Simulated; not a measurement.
# ThGe: how the settings move a single-point run

How sensitive is a single-point run of ThGe to its settings? A reference run comes first, then two runs with altered input.

Computed with an electronic-structure code (reference: DFT, LDA, all-electron LAPW, scalar-relativistic; levels and slopes on a fine mesh, independent-particle optical spectra, unless a step's input says otherwise).

### Step 1. Starting point

It takes space group Fm-3m (No. 225, cubic). Conventional cell: a = 6.046 Å, b = 6.046 Å, c = 6.046 Å, α = 90.00°, β = 90.00°, γ = 90.00°. Th (site symmetry m-3m) has 6 Ge at 3.02 Å as nearest neighbours. Ge (site symmetry m-3m) has 6 Th at 3.02 Å as nearest neighbours.

Coordinates:

```
Th Ge
1.0
     0.00000    3.02300    3.02300
     3.02300    0.00000    3.02300
     3.02300    3.02300    0.00000
Th Ge
1 1
Direct
  0.50000 0.50000 0.50000
  0.00000 0.00000 0.00000
```

### Step 2. The reference run

Contents of input.yaml:

```yaml
crystal:
  lattice:
    - [0.0, 3.023, 3.023]
    - [3.023, 0.0, 3.023]
    - [3.023, 3.023, 0.0]
  atoms:
    - { symbol: Th, position: [0.5, 0.5, 0.5] }
    - { symbol: Ge, position: [0.0, 0.0, 0.0] }
kpoints:
  mp_grid: { grid: [10, 10, 10] }
scf:
  occupations: { method: fermi_dirac, width: 0.1 }
hamiltonian:
  xc: lda
  pseudopotentials: { kind: all_electron, lapw: { basis_error: 0.001 } }
output:
  forces: true
  stress: true
  eigenvalues: true
  eigenstates:
    nscf_kmesh: { grid: [16, 16, 16] }
    de_dk: true
    e_range: [-14, 14]
  optics:
    e_range: [0, 30]
    de: 0.2
    sigma: 0.2
    bands: { spectra_wanted_up_to: 30 }
    nscf_kmesh: { grid: [16, 16, 16] }
    drude_damping: 0.2
checkpoint:
  write: ck
  write_wavefunctions: false
```

Started as:

```console
dft run input.yaml --threads 1 --pin off --max-ram 3072MiB --backend cpu --events-out ev --progress --plain --runs-dir out
```

Excerpt of the output:

```text
[...]
Basis set: ecut = 187.71007151144042 eV, 331 PW (Γ), exchange–correlation at level 2
[...]
k-points: 47 of 1000
[...]
SCF iter   1: F=—  HF=-775980.586607 eV  |F-HF|=—  |Δ(HF+E_count)|=         —  Δρ=2.44e-2  dr2=6.89e-1  ethr=1.32e-3  ⟨swp⟩=2.0  Hψ=9739  notcnv=0
preconditioner: auto → Kerker (q_TF=auto, 2.701 Å⁻¹)  [metal: Δε(μ)=0.068 eV  Ē_g=17.285 eV  σ=0.100 eV  W_gap=0.17  n_scr=14 (ndim 8)  ℏωp=24.5 eV  f_vac=0.000  D(μ)=0.65/eV (n_scr^D=0)]
SCF iter   2: F=—  HF=-775980.486204 eV  |F-HF|=—  |Δ(HF+E_count)|=   1.00e-1  Δρ=1.73e-2  dr2=3.73e-1  ethr=1.32e-3  ⟨swp⟩=2.0  Hψ=4626  notcnv=0
[...]
SCF iter  13: F=—  HF=-775980.405111 eV  |F-HF|=—  |Δ(HF+E_count)|=  6.98e-10  Δρ=1.94e-7  dr2=3.77e-11  ethr=5.83e-12 (applied; sched 1.00e-12)  ⟨swp⟩=2.0  Hψ=4635  notcnv=0
SCF iter  14: F=-775980.405111 eV  HF=-775980.405111 eV  |F-HF|=4.66e-10  |Δ(HF+E_count)|=  1.16e-10  Δρ=6.03e-8  dr2=2.01e-12  ethr=5.83e-12 (applied; sched 1.00e-12)  ⟨swp⟩=2.0  Hψ=4635  notcnv=0
[...]
SCF converged after 14 iterations
Free energy (F): -775980.405111 eV
[...]
E sigma→0 (E₀):  -775980.391492 eV
[...]
Fermi energy:    15.555498 eV
[...]
  P = ⅓ Tr σ = -3.1348 GPa (-31.348 kbar)
[...]
```

It took 2 min on 1 thread of Intel Xeon Platinum 8488C (Sapphire Rapids), shared host; peak memory 0.55 GiB.

### Step 3. Changing settings: mp_grid.shift [0.5, 0.5, 0.5], dr2_threshold 1.0e-09

Edit input.yaml of step 2 so:

```diff
@@ -9,5 +9,6 @@
 kpoints:
-  mp_grid: { grid: [10, 10, 10] }
+  mp_grid: { grid: [10, 10, 10], shift: [0.5, 0.5, 0.5] }
 scf:
   occupations: { method: fermi_dirac, width: 0.1 }
+  convergence: { dr2_threshold: 1.0e-09 }
 hamiltonian:
```

Started as:

```console
dft run input.yaml --threads 1 --pin off --max-ram 3072MiB --backend cpu --events-out ev --progress --plain --runs-dir out
```

The program printed (excerpt; [...] marks lines left out):

```text
Warning: crystal.symmetry: narrowed to the stabiliser of the k-point mesh — unitary ops 48 → 12; excluded 36 operations that carry a point of the 10×10×10 mesh (shift [0.5, 0.5, 0.5]) off the mesh (the run samples exactly the mesh kpoints.mp_grid names, as under crystal.symmetry.detect: [...]
Warning: scf.convergence.dr2_threshold = 1e-9 eV is looser than 1e-11 eV, the default for `output.eigenstates.de_dk` on PAW and all-electron files: empty levels that such a close leaves unsettled can have slopes far off; leave scf.convergence.dr2_threshold unset, or set it to the tightest [...]
LAPW: plane waves up to 7.019 Å⁻¹, error target 1.0e-3 eV per atom; small_component_spin mean_spin; Ge in spheres of 1.496 Å, 22 of its electrons in bands, Dirac shells []; Th in spheres of 1.527 Å, 30 of its electrons in bands, Dirac shells [] (how accurate: [...]
Pseudopotentials: kind: all_electron
Pseudopotential: Th, LAPW, valence charge 30, lapw/all_electron/scalar/gaussian/Th, Koelling and Harmon's equation, gaussian nucleus
Pseudopotential: Ge, LAPW, valence charge 22, lapw/all_electron/scalar/gaussian/Ge, Koelling and Harmon's equation, gaussian nucleus
Functional definition: SPW92
[...]
Crystal: 2 atoms, lattice volume = 55.252 Å³
Basis set: ecut = 187.71007151144042 eV, 331 PW (Γ), exchange–correlation at level 2
Bands: 32, of which v1, the nominal top of the filled ones, is band 26 counted from 1 (25 counted from 0)
Symmetry: 12 space group operations
k-points: 110 of 1000
[...]
SCF iter   1: F=—  HF=-775980.587837 eV  |F-HF|=—  |Δ(HF+E_count)|=         —  Δρ=2.44e-2  dr2=6.87e-1  ethr=1.32e-3  ⟨swp⟩=2.0  Hψ=22793  notcnv=0
[...]
the basis was enlarged: its passes take 53.5 KiB over the memory plan, 1 of 1 planned eigensolver slots
[...]
SCF iter  12: F=-775980.406480 eV  HF=-775980.406480 eV  |F-HF|=2.33e-10  |Δ(HF+E_count)|=  4.66e-10  Δρ=4.53e-7  dr2=6.65e-11  ethr=5.83e-12 (applied; sched 1.96e-12)  ⟨swp⟩=2.0  Hψ=10847  notcnv=0
[...]
NSCF: frozen V_eff on 417 k-points
the basis was enlarged: its passes take 35.4 MiB over the memory plan, 1 of 1 planned eigensolver slots
NSCF: frozen V_eff on 417 k-points
SCF converged after 12 iterations
Free energy (F): -775980.406480 eV
[...]
E sigma→0 (E₀):  -775980.394001 eV
Entropy (-TS):   -0.024959 eV (-12.479 meV/atom)
Fermi energy:    15.560324 eV
[...]
--- Forces (eV/Å), atoms counted from 1 ---
  atom   1  Th    -0.00000000    -0.00000000     0.00000000
  atom   2  Ge    -0.00000000     0.00000000    -0.00000000
[...]
--- Stress (GPa, compression-positive) ---
       -3.139014      -0.015947      -0.015947
       -0.015947      -3.139014      -0.015947
       -0.015947      -0.015947      -3.139014
  P = ⅓ Tr σ = -3.1390 GPa (-31.390 kbar)
--- Band table (eV; the first three rows and the last of 110) ---
[...]
--- Fermi surface from the table of eigenstates, both spin states counted (twice the sheets' area in a run without spin) ---
  How far the three rows differ hints at the mesh's error and does not bound it.
  reading                E - E_F (eV)   area (Å⁻²)  resistivity times mean free path along x, y, z (Ω·m²), under one mean free path over the surface
  by tetrahedra                0.0111        4.495  6.8017e-15  6.8017e-15  6.8017e-15
  by the states' slopes        0.0169        5.804  5.2677e-15  5.2677e-15  5.2677e-15
  on every second point        0.0125        1.238  2.4687e-14  2.4687e-14  2.4687e-14
```

Run time: 5.2 min. Hardware: 1 thread of Intel Xeon Platinum 8488C (Sapphire Rapids), shared host; peak memory 1 GiB.

Changing the k-point mesh and convergence setting moves the energy by -0.7 meV/atom. Sampling errors of the energy have no fixed sign.

### Step 4. Changed: dr2_threshold 1.0e-09

Edit input.yaml of step 2 so:

```diff
@@ -12,2 +12,3 @@
   occupations: { method: fermi_dirac, width: 0.1 }
+  convergence: { dr2_threshold: 1.0e-09 }
 hamiltonian:
```

Started as:

```console
dft run input.yaml --threads 1 --pin off --max-ram 3072MiB --backend cpu --events-out ev --progress --plain --runs-dir out
```

The program printed (excerpt; [...] marks lines left out):

```text
Warning: scf.convergence.dr2_threshold = 1e-9 eV is looser than 1e-11 eV, the default for `output.eigenstates.de_dk` on PAW and all-electron files: empty levels that such a close leaves unsettled can have slopes far off; leave scf.convergence.dr2_threshold unset, or set it to the tightest [...]
LAPW: plane waves up to 7.019 Å⁻¹, error target 1.0e-3 eV per atom; small_component_spin mean_spin; Ge in spheres of 1.496 Å, 22 of its electrons in bands, Dirac shells []; Th in spheres of 1.527 Å, 30 of its electrons in bands, Dirac shells [] (how accurate: [...]
Pseudopotentials: kind: all_electron
Pseudopotential: Th, LAPW, valence charge 30, lapw/all_electron/scalar/gaussian/Th, Koelling and Harmon's equation, gaussian nucleus
Pseudopotential: Ge, LAPW, valence charge 22, lapw/all_electron/scalar/gaussian/Ge, Koelling and Harmon's equation, gaussian nucleus
Functional definition: SPW92
[...]
Crystal: 2 atoms, lattice volume = 55.252 Å³
[...]
Free energy (F): -775980.405111 eV
[...]
E sigma→0 (E₀):  -775980.391492 eV
Entropy (-TS):   -0.027238 eV (-13.619 meV/atom)
Fermi energy:    15.555498 eV
[...]
--- Forces (eV/Å), atoms counted from 1 ---
  atom   1  Th    -0.00000000     0.00000000     0.00000000
  atom   2  Ge     0.00000000     0.00000000     0.00000000
[...]
--- Stress (GPa, compression-positive) ---
       -3.134848       0.000000      -0.000000
        0.000000      -3.134848      -0.000000
       -0.000000      -0.000000      -3.134848
  P = ⅓ Tr σ = -3.1348 GPa (-31.348 kbar)
--- Band table (eV; the first three rows and the last of 47) ---
[...]
--- Fermi surface from the table of eigenstates, both spin states counted (twice the sheets' area in a run without spin) ---
  How far the three rows differ hints at the mesh's error and does not bound it.
  reading                E - E_F (eV)   area (Å⁻²)  resistivity times mean free path along x, y, z (Ω·m²), under one mean free path over the surface
  by tetrahedra                0.0162        4.496  6.7998e-15  6.7998e-15  6.7998e-15
  by the states' slopes        0.0221        5.781  5.2883e-15  5.2883e-15  5.2883e-15
  on every second point        0.0176        1.239  2.4672e-14  2.4672e-14  2.4672e-14
```

Run time: 1.8 min. Hardware: 1 thread of Intel Xeon Platinum 8488C (Sapphire Rapids), shared host; peak memory 0.56 GiB.

With the changed convergence setting the energy agrees within 0.5 meV/atom.

### Step 5. Side by side

| run | ending | energy change | pressure (GPa) | gap (eV) | force (eV/Å) | cycles | time |
| --- | --- | --- | --- | --- | --- | --- | --- |
| reference | converged | 0 | -3.1 | 0.00 | 0.00 | - | 2 min |
| 1: mp_grid.shift [0.5, 0.5, 0.5], dr2_threshold 1.0e-09 | converged | -0.7 meV/atom | -3.1 | 0.00 | 0.00 | 12 | 5.2 min |
| 2: dr2_threshold 1.0e-09 | converged | 0.0 meV/atom | -3.1 | 0.00 | 0.00 | 12 | 1.8 min |

Residual by cycle in the longest SCF loop of each run; runs are numbered as in the table. The quantity is the density residual dr2, in eV.

| cycle | reference | run 1 | run 2 |
| --- | --- | --- | --- |
| 1 | 0.689 | 0.687 | 0.689 |
| 2 | 0.373 | 0.373 | 0.373 |
| 3 | 0.0216 | 0.0217 | 0.0216 |
| 5 | 0.00745 | 0.00743 | 0.00745 |
| 6 | 4.7e-4 | 4.7e-4 | 4.7e-4 |
| 7 | 3.6e-5 | 3.6e-5 | 3.6e-5 |
| 8 | 1.3e-6 | 1.3e-6 | 1.3e-6 |
| 9 | 3.6e-7 | 3.6e-7 | 3.6e-7 |
| 10 | 8.3e-8 | 8.4e-8 | 8.3e-8 |
| 12 | 6.8e-11 | 6.7e-11 | 6.8e-11 |
| 13 | 3.8e-11 | - | - |
| 14 | 2.0e-12 | - | - |

What this shows: Of the converged runs whose energies compare with the reference's, «mp_grid.shift [0.5, 0.5, 0.5], dr2_threshold 1.0e-09» moves the energy most (-0.7 meV/atom) and «dr2_threshold 1.0e-09» least (0.0 meV/atom). Of the variants the dearest is «mp_grid.shift [0.5, 0.5, 0.5], dr2_threshold 1.0e-09» (5.2 min), the cheapest «dr2_threshold 1.0e-09» (1.8 min), on a shared host.
